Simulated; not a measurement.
# Zn3CdTe4: a trial structure relaxed

Where does this trial cell of Zn3CdTe4 go when cell and atoms are let free?

Computed with an electronic-structure code (DFT PBE, scalar-relativistic, plane waves, PAW, unless a step's input says otherwise).

**1. The system as given**

It takes space group P-4m2 (No. 115, tetragonal). The conventional cell has a = 4.178 Å, b = 4.178 Å, c = 11.817 Å, α = 90.00°, β = 90.00°, γ = 90.00°. Around Zn (site symmetry 2mm) lie 4 Te at 2.56 Å. Zn (site symmetry -4m2) is surrounded by 4 Te at 2.56 Å. Cd (site symmetry -4m2) is surrounded by 4 Te at 2.56 Å. Around Te (site symmetry 2mm) lie 4 Zn at 2.56 Å. Te (site symmetry 2mm) has 2 Zn at 2.56 Å and 2 Cd at 2.56 Å as nearest neighbours.

Structure file:

```cif
data_structure
_symmetry_space_group_name_H-M 'P 1'
_symmetry_Int_Tables_number 1
_cell_length_a 4.1778
_cell_length_b 4.1778
_cell_length_c 11.8165
_cell_angle_alpha 90.000
_cell_angle_beta 90.000
_cell_angle_gamma 90.000
_cell_volume 206.24
loop_
_atom_site_label
_atom_site_type_symbol
_atom_site_fract_x
_atom_site_fract_y
_atom_site_fract_z
_atom_site_occupancy
Zn1 Zn 0.50000 0.50000 0.25000 1
Zn2 Zn 0.00000 0.00000 0.50000 1
Zn3 Zn 0.50000 0.50000 0.75000 1
Cd1 Cd 0.00000 0.00000 0.00000 1
Te1 Te 0.50000 0.00000 0.37500 1
Te2 Te 0.00000 0.50000 0.62500 1
Te3 Te 0.50000 0.00000 0.87500 1
Te4 Te 0.00000 0.50000 0.12500 1
```

The start is an ordering of an alloy on its end members' structure types: elements ordered on the sites of the CdTe type, Zn/Cd on Cd (P-4m2, No. 115).

**2. The guess as it stands, on a coarse mesh**

Input file input.yaml:

```yaml
crystal:
  lattice:
    - [4.17777336, 0.0, 0.0]
    - [0.0, 4.17777336, 0.0]
    - [0.0, 0.0, 11.8165275]
  atoms:
    - { symbol: Zn, position: [0.5, 0.5, 0.25] }
    - { symbol: Zn, position: [0.0, 0.0, 0.5] }
    - { symbol: Zn, position: [0.5, 0.5, 0.75] }
    - { symbol: Cd, position: [0.0, 0.0, 0.0] }
    - { symbol: Te, position: [0.5, 0.0, 0.375] }
    - { symbol: Te, position: [0.0, 0.5, 0.625] }
    - { symbol: Te, position: [0.5, 0.0, 0.875] }
    - { symbol: Te, position: [0.0, 0.5, 0.125] }
basis:
  ecutwfc: 420
kpoints:
  mp_grid: { grid: [4, 4, 2] }
hamiltonian:
  xc: pbe
scf:
  occupations: { method: gaussian, width: 0.1 }
  lower_state_search: "off"
output:
  forces: true
  stress: true
  eigenvalues: true
```

On the command line:

```sh
> dft run input.yaml --threads 1 --pin off --max-ram 2560MiB --backend cpu --events-out ev --progress --plain --runs-dir out
```

The program printed:

```text
Warning: RAYON_NUM_THREADS=1 ignored (pool sized by the plan → 1); use --threads N
Engine: dft, x86_64-unknown-linux-gnu
Pseudopotentials: kind: paw
Pseudopotential: Zn, paw, valence charge 12, recommended cutoff 420 eV (normal), Zn.paw
Pseudopotential: Cd, paw, valence charge 20, recommended cutoff 420 eV (normal), Cd.paw
Pseudopotential: Te, paw, valence charge 16, recommended cutoff 420 eV (normal), Te.paw
Functional definition: PBE
  parameter kappa = 0.804
  parameter beta = 0.06672455060314922
  exchange = pbe_x(kappa = kappa, mu = beta*pi^2/3)
  correlation = pbe_c(beta = beta)
Crystal: 8 atoms, lattice volume = 206.243 Å³
Basis set: ecut = 420 eV, 3959 PW (Γ), exchange–correlation on 60×60×160 points (8 copies of the dense FFT grid, shifted against one another)
Bands: 72, of which v1, the nominal top of the filled ones, is band 60 counted from 1 (59 counted from 0)
Symmetry: 8 space group operations
Space group: P-4m2 (ITA 115), of the structure as read, at distance tolerance 5.9e-5 Å
k-points: 12 of 32
Non-local potential: Zn, projectors of the file, l = 0: 2, l = 1: 2, l = 2: 3, l = 3: 1
Non-local potential: Cd, projectors of the file, l = 0: 3, l = 1: 2, l = 2: 2, l = 3: 1
Non-local potential: Te, projectors of the file, l = 0: 2, l = 1: 2, l = 2: 2, l = 3: 2
PAW form: soft (Blöchl's): semilocal exchange-correlation on the pseudo side does not see the compensation charge
PAW one-centre angular grid: Zn, 590 points (default); XC on 64 Gauss nodes
PAW one-centre angular grid: Cd, 590 points (default); XC on 64 Gauss nodes
PAW one-centre angular grid: Te, 590 points (default); XC on 64 Gauss nodes
Initial density: superposition of atomic densities (neutral atoms: chi_scale 0, normalization atom), corrected by the library's trained network
Initial wavefunctions: pseudopotential atomic-orbital guess
Functional: x = pbe(κ = 0.804, μ = 0.2195149727645171), c = pbe(β = 0.06672455060314922)
SCF iter   1: F=—  HF=-46133.227873 eV  |F-HF|=—  |Δ(HF+E_count)|=         —  Δρ=8.21e-4  dr2=1.90e-3  ethr=1.77e-3  ⟨swp⟩=8.3  Hψ=3738  notcnv=0  defer=1
preconditioner: auto → Resta (q_TF=auto, 2.493 Å⁻¹)  ε∞=5.0  [insulator: Δε(μ)=1.656 eV  Ē_g=11.008 eV  σ=0.100 eV  W_gap=1.00  n_scr=56 (ndim 8)  ℏωp=21.9 eV  f_vac=0.086  D(μ)=0.00/eV (n_scr^D=0)  ε∞_Penn≈5.0]
SCF iter   2: F=—  HF=-46133.231186 eV  |F-HF|=—  |Δ(HF+E_count)|=   3.31e-3  Δρ=4.93e-4  dr2=6.99e-4  ethr=1.58e-6  ⟨swp⟩=3.0  Hψ=2032  notcnv=0  defer=2
SCF iter   3: F=—  HF=-46133.231144 eV  |F-HF|=—  |Δ(HF+E_count)|=   4.23e-5  Δρ=2.55e-4  dr2=1.92e-4  ethr=5.83e-7  ⟨swp⟩=2.8  Hψ=1198  notcnv=0
automatic band count: iteration 3 solves 69 bands in place of 72: the levels show a gap, and the empty bands left out lie too high to hold charge; the band table lists the bands solved (type scf.n_extra_bands for more)
SCF iter   4: F=—  HF=-46133.231191 eV  |F-HF|=—  |Δ(HF+E_count)|=   4.72e-5  Δρ=1.80e-4  dr2=4.70e-5  ethr=1.60e-7  ⟨swp⟩=2.0  Hψ=1214  notcnv=0
SCF iter   5: F=—  HF=-46133.231122 eV  |F-HF|=—  |Δ(HF+E_count)|=   6.90e-5  Δρ=5.55e-5  dr2=6.20e-6  ethr=3.92e-8  ⟨swp⟩=2.0  Hψ=1107  notcnv=0
SCF iter   6: F=—  HF=-46133.231126 eV  |F-HF|=—  |Δ(HF+E_count)|=   3.83e-6  Δρ=1.90e-5  dr2=1.01e-6  ethr=5.17e-9  ⟨swp⟩=2.0  Hψ=1130  notcnv=0
SCF iter   7: F=-46133.231127 eV  HF=-46133.231127 eV  |F-HF|=4.03e-8  |Δ(HF+E_count)|=   1.15e-6  Δρ=6.31e-6  dr2=8.86e-8  ethr=8.33e-11  ⟨swp⟩=7.8  Hψ=3920  notcnv=0
SCF 1 converged in 7 iterations: F = -46133.231127 eV  dr2 = 8.86e-8
SCF converged after 7 iterations
Free energy (F): -46133.231127 eV
Harris-Foulkes:  -46133.231127 eV  (|F-HF|=4.03e-8)
Internal energy: -46133.231127 eV  (E = F + TS)
E sigma→0 (E₀):  -46133.231127 eV
Fermi energy:    10.171556 eV
--- Per-component energies (eV) ---
  E_band       = -1402.002838
  E_kinetic    = 1635.697451
  E_local      = -14834.358426  (includes V_loc(G=0)·N_el)
  E_nonlocal   = 631.623966
  E_hartree    = 7607.081109
  E_xc         = -1093.481043
  E_vxc        = -805.014443  (∫ρ·V_xc dr)
  E_paw        = -28212.958078  (= ΣΔE_a)
  E_vpaw       = -3244.128874  (= ΣTr[D̂ρ^β])
  E_aug_tail   = -0.001890  (compensation charges beyond the density's cutoff)
  E_ewald      = -11866.834216
  E_smearing   = -0.000000  (= −TS)
  E_closure    = -0.000000  (closes the sum)
  Σ components = -46133.231127   (vs F -46133.231127, Δ=0.00e0)
--- Forces (eV/Å), atoms counted from 1 ---
  atom   1  Zn    -0.00000000     0.00000000     0.04961249
  atom   2  Zn    -0.00000000    -0.00000000     0.00000000
  atom   3  Zn    -0.00000000     0.00000000    -0.04961249
  atom   4  Cd    -0.00000000    -0.00000000     0.00000000
  atom   5  Te     0.00000000     0.00000000     0.00524098
  atom   6  Te     0.00000000     0.00000000    -0.00524098
  atom   7  Te     0.00000000    -0.00000000    -1.93055132
  atom   8  Te    -0.00000000    -0.00000000     1.93055132
  max |Σ_I F_I| component: 5.75e-16 eV/Å
--- Stress (GPa, compression-positive) ---
       13.033055       0.000000       0.000000
        0.000000      13.033055       0.000000
        0.000000       0.000000      12.448700
  P = ⅓ Tr σ = 12.8383 GPa (128.383 kbar)
--- Band table (eV; the first three rows and the last of 12) ---
  k-point 0: bands = ["-93.6192", "-54.6900", "-54.6900", "-54.6885", "-27.2733", "-27.2733", "-27.2631", "-27.2614", "-27.2496", "-27.2496", "-27.2425", "-27.2421", "-27.2375", "-27.2365", "-27.1887", "-27.1887", "-27.1870", "-27.1870", "-27.1853", "-27.1846", "-27.1777", "-27.1773", "-27.1689", "-27.1681", "-3.3415", "-2.8283", "-2.6919", "-2.0002", "0.0332", "0.0332", "0.2536", "0.3852", "0.4163", "1.9570", "1.9612", "1.9812", "1.9812", "2.0320", "2.0320", "2.0704", "2.1170", "2.1170", "2.1940", "2.2401", "2.2535", "2.2602", "2.2744", "2.4290", "3.7415", "6.1482", "6.1591", "6.6600", "6.6600", "7.6546", "7.6546", "7.7845", "7.7845", "9.3320", "9.3405", "9.3405", "10.9978", "11.3947", "11.4929", "11.8191", "12.0198", "12.9853", "13.0857", "13.6127", "13.6127"]
  k-point 1: bands = ["-93.6192", "-54.6900", "-54.6900", "-54.6885", "-27.2733", "-27.2733", "-27.2631", "-27.2614", "-27.2497", "-27.2497", "-27.2425", "-27.2421", "-27.2375", "-27.2365", "-27.1887", "-27.1887", "-27.1871", "-27.1871", "-27.1853", "-27.1846", "-27.1777", "-27.1773", "-27.1689", "-27.1681", "-3.2469", "-3.1020", "-2.4334", "-2.0744", "0.0332", "0.0332", "0.2560", "0.3677", "0.4163", "1.9529", "1.9746", "1.9760", "1.9760", "2.0432", "2.0432", "2.0769", "2.1108", "2.1108", "2.2070", "2.2490", "2.2534", "2.2603", "2.2744", "2.2965", "4.5553", "4.5571", "6.8900", "6.8900", "6.9998", "6.9998", "7.9388", "8.0024", "8.6626", "8.6626", "8.8214", "8.8214", "11.3483", "11.3965", "11.9975", "12.0799", "12.2061", "12.5472", "12.9060", "13.0905", "14.3730"]
  k-point 2: bands = ["-93.6192", "-54.6901", "-54.6900", "-54.6884", "-27.2740", "-27.2733", "-27.2622", "-27.2609", "-27.2500", "-27.2497", "-27.2421", "-27.2414", "-27.2375", "-27.2368", "-27.1888", "-27.1884", "-27.1876", "-27.1873", "-27.1843", "-27.1838", "-27.1772", "-27.1769", "-27.1690", "-27.1684", "-3.0551", "-2.6816", "-2.4992", "-1.9900", "0.0447", "0.0997", "0.3132", "0.3738", "0.5393", "1.9934", "1.9988", "2.0015", "2.0225", "2.0361", "2.0708", "2.0938", "2.1169", "2.1792", "2.2120", "2.2382", "2.2492", "2.2512", "2.2601", "2.4948", "3.8372", "4.7361", "4.7855", "5.6283", "6.8780", "7.1050", "7.7895", "7.8030", "7.8942", "8.0071", "8.1227", "9.0725", "11.7997", "12.0763", "12.1956", "12.5706", "13.7401", "13.8417", "13.9527", "14.0205", "14.1737"]
  k-point 11: bands = ["-93.6192", "-54.6902", "-54.6902", "-54.6884", "-27.2757", "-27.2734", "-27.2595", "-27.2595", "-27.2516", "-27.2494", "-27.2402", "-27.2402", "-27.2378", "-27.2378", "-27.1900", "-27.1893", "-27.1875", "-27.1873", "-27.1811", "-27.1811", "-27.1761", "-27.1761", "-27.1694", "-27.1694", "-2.3256", "-2.3256", "-1.7635", "-1.7635", "0.1836", "0.2113", "0.3591", "0.7973", "0.7973", "2.0275", "2.0502", "2.0555", "2.1264", "2.1264", "2.1466", "2.1602", "2.1877", "2.2071", "2.2577", "2.2580", "2.3985", "2.3985", "2.5580", "2.5580", "3.7826", "3.7928", "3.7954", "3.8171", "6.2557", "6.2680", "6.3095", "6.3095", "6.3287", "6.3324", "6.4222", "6.4222", "12.2964", "12.2964", "12.3149", "12.3626", "12.3626", "12.3975", "12.4052", "12.8707", "17.4667"]
```

Wall time 18 s (1 thread of Intel Xeon Platinum 8259CL at 2.50GHz (Skylake/Cascade Lake), shared host); peak memory 0.53 GiB.

From the probe: pressure 12.8 GPa, largest force 1.93 eV/Å, gap on this mesh 1.66 eV. A cheap, loose relaxation comes first.

(Continued in part 2 of 3.)
